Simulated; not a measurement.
# HfPt3: the cost of one run

Program: an electronic-structure code. Level of theory: DFT r2SCAN, scalar-relativistic, plane waves, PAW. These are calculated values, not measurements.

2 further runs of the same task are left out: 2 set aside as unsound or not needed.

## (1) The starting structure

Symmetry: Pm-3m, No. 221, cubic system. The conventional cell has a = 3.893 Å, b = 3.893 Å, c = 3.893 Å, α = 90.00°, β = 90.00°, γ = 90.00°. Around Ti (site symmetry m-3m) lie 12 Pd at 2.75 Å. Pd (site symmetry 4/mmm) has 4 Ti at 2.75 Å and 8 Pd at 2.75 Å as nearest neighbours.

As a file:

```cif
data_structure
_symmetry_space_group_name_H-M 'P 1'
_symmetry_Int_Tables_number 1
_cell_length_a 3.8929
_cell_length_b 3.8929
_cell_length_c 3.8929
_cell_angle_alpha 90.000
_cell_angle_beta 90.000
_cell_angle_gamma 90.000
_cell_volume 59.00
loop_
_atom_site_label
_atom_site_type_symbol
_atom_site_fract_x
_atom_site_fract_y
_atom_site_fract_z
_atom_site_occupancy
Ti1 Ti 0.00000 0.00000 0.00000 1
Pd1 Pd 0.00000 0.50000 0.50000 1
Pd2 Pd 0.50000 0.00000 0.50000 1
Pd3 Pd 0.50000 0.50000 0.00000 1
```

This cell was relaxed beforehand with the same method: volume 14.75 Å³/atom, gap on the mesh none (metal).

## (2) Swap Pd → Pt, Ti → Hf

HfPt3 starts from the relaxed positions of TiPd3, with all lengths scaled by 1.007, a guess from tabulated radii.

## (3) A first look at the start (HfPt3)

Contents of input.yaml:

```yaml
crystal:
  lattice:
    - [3.9204763941, 0.0, 0.0]
    - [0.0, 3.9204763941, 0.0]
    - [0.0, 0.0, 3.9204763941]
  atoms:
    - { symbol: Hf, position: [0.0, 0.0, 0.0] }
    - { symbol: Pt, position: [0.0, 0.5, 0.5] }
    - { symbol: Pt, position: [0.5, 0.0, 0.5] }
    - { symbol: Pt, position: [0.5, 0.5, 0.0] }
basis:
  ecutwfc: 500
kpoints:
  mp_grid: { grid: [6, 6, 6] }
hamiltonian:
  xc: r2scan
scf:
  occupations: { method: gaussian, width: 0.1 }
output:
  forces: true
  stress: true
  eigenvalues: true
```

Launch:

```
$ dft run input.yaml --threads 1 --pin off --max-ram 2560MiB --backend cpu --events-out ev --progress --plain --runs-dir out
```

What time and memory should one allow on 1 thread of Arm Neoverse V1, shared host?

About 8.1 s, with a peak of 0.48 GiB.
